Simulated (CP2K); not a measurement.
**MNDOD run of CdHSBr (SMILES [SH][Cd][Br])**

Aim: the energy difference between two shapes of CdHSBr at MNDOD, from 2 runs. 

Program for the calculation: CP2K 2026.2.

3 further runs of the same task are left out: 1 that didn't finish, 2 set aside as unsound or not needed.

### Step 1. The molecule

The species is CdHSBr (4 atoms), meant as a singlet with charge 0. As SMILES, `[SH][Cd][Br]`. The shape comes from GFN2-xTB, which is rough for such elements, and wasn't checked as a minimum.

Bond lengths: S1–Cd2 2.385 Å, Cd2–Br3 2.468 Å, S1–H4 1.337 Å. Angles: S1–Cd2–Br3 113.8°, Cd2–S1–H4 86.6°.

### Step 2. Energy and gradient at MNDOD

Input file gas.inp:

```
&global
   project gas
   run_type ENERGY_FORCE
   print_level MEDIUM
&end global
&force_eval
   method Quickstep
   &dft
      charge 0
      multiplicity 1
      &qs
         method MNDOD
         eps_default 1.0E-10
         &se
            &coulomb
               cutoff [angstrom] 50
               rc_range [angstrom] 0
            &end coulomb
            &exchange
               cutoff [angstrom] 50
               rc_range [angstrom] 0
            &end exchange
         &end se
      &end qs
      &poisson
         periodic NONE
         poisson_solver ANALYTIC
      &end poisson
      &scf
         scf_guess ATOMIC
         eps_scf 1.0E-06
         max_scf 100
         &diagonalization
            algorithm STANDARD
         &end diagonalization
         &mixing
            method DIRECT_P_MIXING
            alpha 0.4
         &end mixing
      &end scf
      &print
         &moments
            periodic F
            reference COM
            max_moment 1
         &end moments
         &mo ON
            energies T
            occupation_numbers T
            ndigits 6
            &each
               qs_scf 0
            &end each
            add_last NUMERIC
         &end mo
         &hirshfeld OFF
         &end hirshfeld
      &end print
   &end dft
   &subsys
      &cell
         abc [angstrom] 12 10.1 9.5
         periodic NONE
      &end cell
      &coord
         SCALED T
         S    0.33255417   0.52586287   0.47708526
         Cd   0.47924000   0.39726287   0.57716421
         Br   0.66744583   0.47827079   0.51740211
         H    0.41243917   0.60273713   0.42283579
      &end coord
   &end subsys
   &print
      &forces ON
      &end forces
   &end print
&end force_eval
```

Started as:

```sh
$ OMP_NUM_THREADS=1 cp2k.psmp gas.inp > gas.out
```

Standard output, cut to the lines that bear on the results:

```text
CP2K| version string:                                       CP2K version 2026.2
[...]
 GLOBAL| Method name                                                        CP2K
[...]
 GLOBAL| Run type                                                   ENERGY_FORCE
[...]
                             - Atoms:                                          4
[...]
                             - Spherical basis functions:                     23
[...]
 Number of electrons:                                                         16
[...]
     1 P_Mix/Diag. 0.40E+00    0.0     0.62790281       -15.9226028566 -1.59E+01
[...]
    20 DIIS/Diag.  0.11E-06    0.0     0.00000023       -17.6068987252 -1.15E-12
  *** SCF run converged in    20 steps ***
  Core-core repulsion energy [eV]:                            370.54256967841849
  Core Hamiltonian energy [eV]:                              -781.37217858780696
  Two-electron integral energy [eV]:                         -136.55694165070472
  Electronic energy [eV]:                                    -849.65064941315939
  Total energy [eV]:                                         -479.10807973474090
  Atomic reference energy [eV]:                               478.71762631239983
  Heat of formation [kcal/mol]:                                -9.00407053541519
[...]
 SE_DIPOLE| Moment [Debye]          1.29282008       3.37935623      -2.43249948
 SE_DIPOLE| Derivative [a.u.]       0.00000000       0.00000000       0.00000000
 ENERGY| Total FORCE_EVAL ( QS ) energy [hartree]            -17.606898725193176
 FORCES| Atomic forces [hartree/bohr]
 FORCES|   Atom     x               y               z               |f|
 FORCES|      1  1.62593043E-02 -2.15586642E-02  1.56862209E-02   3.12281684E-02
 FORCES|      2 -7.06133435E-03  2.51507931E-02 -1.82815325E-02   3.18847811E-02
 FORCES|      3 -5.62448618E-03 -1.03680485E-02  7.40689748E-03   1.39281515E-02
 FORCES|      4 -3.57348372E-03  6.77591966E-03 -4.81158589E-03   9.04622750E-03
 FORCES| Sum     1.11022302E-16 -7.63278329E-17  4.16333634E-17
 FORCES| Total atomic force                                       1.41014987E-16
[...]
```

Run time: 0.32 s. Hardware: 1 thread of Arm Neoverse V1, shared host.

### Step 3. The distorted shape, same level

Input file calc.inp:

```
&GLOBAL
  PROJECT calc
  RUN_TYPE ENERGY_FORCE
  PRINT_LEVEL MEDIUM
&END GLOBAL

&FORCE_EVAL
  METHOD Quickstep
  &DFT
    CHARGE 0
    MULTIPLICITY 1
    &QS
      METHOD MNDOD
      EPS_DEFAULT 1.0E-10
      &SE
        &COULOMB
          CUTOFF [angstrom] 50
          RC_RANGE [angstrom] 0
        &END COULOMB
        &EXCHANGE
          CUTOFF [angstrom] 50
          RC_RANGE [angstrom] 0
        &END EXCHANGE
      &END SE
    &END QS
    &POISSON
      PERIODIC NONE
      POISSON_SOLVER ANALYTIC
    &END POISSON
    &SCF
      SCF_GUESS ATOMIC
      EPS_SCF 1.0E-06
      MAX_SCF 100
      &DIAGONALIZATION
        ALGORITHM STANDARD
      &END DIAGONALIZATION
      &MIXING
        METHOD DIRECT_P_MIXING
        ALPHA 0.4
      &END MIXING
    &END SCF
    &PRINT
      &MOMENTS
        PERIODIC F
        REFERENCE COM
        MAX_MOMENT 1
      &END MOMENTS
      &MO ON
        ENERGIES T
        OCCUPATION_NUMBERS T
        NDIGITS 6
        &EACH
          QS_SCF 0
        &END EACH
        ADD_LAST NUMERIC
      &END MO
      &HIRSHFELD OFF
      &END HIRSHFELD
    &END PRINT
  &END DFT
  &SUBSYS
    &CELL
      ABC [angstrom] 12 10 9.5
      PERIODIC NONE
    &END CELL
    &COORD
      SCALED T
      S    0.33341496   0.52843025   0.47465237
      Cd   0.47726671   0.39764305   0.57727721
      Br   0.66658504   0.48111815   0.52269395
      H    0.40931471   0.60235695   0.42272279
    &END COORD
  &END SUBSYS
  &PRINT
    &FORCES ON
    &END FORCES
  &END PRINT
&END FORCE_EVAL
```

Started as:

```sh
$ OMP_NUM_THREADS=1 cp2k.psmp -i calc.inp > calc.out 2>&1
```

Standard output, cut to the lines that bear on the results:

```text
CP2K| version string:                                       CP2K version 2026.2
[...]
 GLOBAL| Method name                                                        CP2K
[...]
 GLOBAL| Run type                                                   ENERGY_FORCE
[...]
                             - Atoms:                                          4
[...]
                             - Spherical basis functions:                     23
[...]
 Number of electrons:                                                         16
[...]
     1 P_Mix/Diag. 0.40E+00    0.0     0.62632731       -15.8884731013 -1.59E+01
[...]
    20 DIIS/Diag.  0.11E-06    0.0     0.00000025       -17.6041726665 -1.14E-12
  *** SCF run converged in    20 steps ***
  Core-core repulsion energy [eV]:                            373.22482183197707
  Core Hamiltonian energy [eV]:                              -781.75137850642898
  Two-electron integral energy [eV]:                         -141.01468646324804
  Electronic energy [eV]:                                    -852.25872173805305
  Total energy [eV]:                                         -479.03389990607599
  Atomic reference energy [eV]:                               478.71762631239983
  Heat of formation [kcal/mol]:                                -7.29344291279310
[...]
 SE_DIPOLE| Moment [Debye]          1.38772711       3.44700137      -2.38689521
 SE_DIPOLE| Derivative [a.u.]       0.00000000       0.00000000       0.00000000
 ENERGY| Total FORCE_EVAL ( QS ) energy [hartree]            -17.604172666531269
 FORCES| Atomic forces [hartree/bohr]
 FORCES|   Atom     x               y               z               |f|
 FORCES|      1 -1.74226304E-02 -4.65923231E-02  3.23140289E-02   5.93176962E-02
 FORCES|      2 -3.63427551E-03  2.42786961E-02 -1.72238319E-02   2.99887217E-02
 FORCES|      3 -6.85091781E-03 -1.08860332E-02  7.46251140E-03   1.48704361E-02
 FORCES|      4  2.79078237E-02  3.31996602E-02 -2.25527084E-02   4.88844425E-02
 FORCES| Sum     0.00000000E+00 -2.77555756E-17  6.93889390E-18
 FORCES| Total atomic force                                       2.86097925E-17
[...]
```

It took 0.32 s on 1 thread of Arm Neoverse V1, shared host.

### Step 4. Summary of results

Level: MNDOD.

```
                                                  quantity          value
                                 first shape: total energy   -17.60690 Eh
                                first shape: dipole moment         4.36 D
                                  first shape: HOMO energy       -9.18 eV
    first shape: heat of formation at this unrelaxed shape  -9.0 kcal/mol
                     first shape: largest force on an atom     1.640 eV/Å
                             distorted shape: total energy   -17.60417 Eh
                            distorted shape: dipole moment         4.42 D
                              distorted shape: HOMO energy       -9.19 eV
distorted shape: heat of formation at this unrelaxed shape  -7.3 kcal/mol
                 distorted shape: largest force on an atom     3.050 eV/Å
                    energy change with the atoms displaced       0.074 eV
```

With the atoms displaced the energy rises by 0.07 eV (1.7 kcal/mol). The first shape isn't relaxed at this level, so the change isn't measured from a minimum. The largest force (first shape) is 1.64 eV/Å: the shape isn't a stationary point for this species at this level.
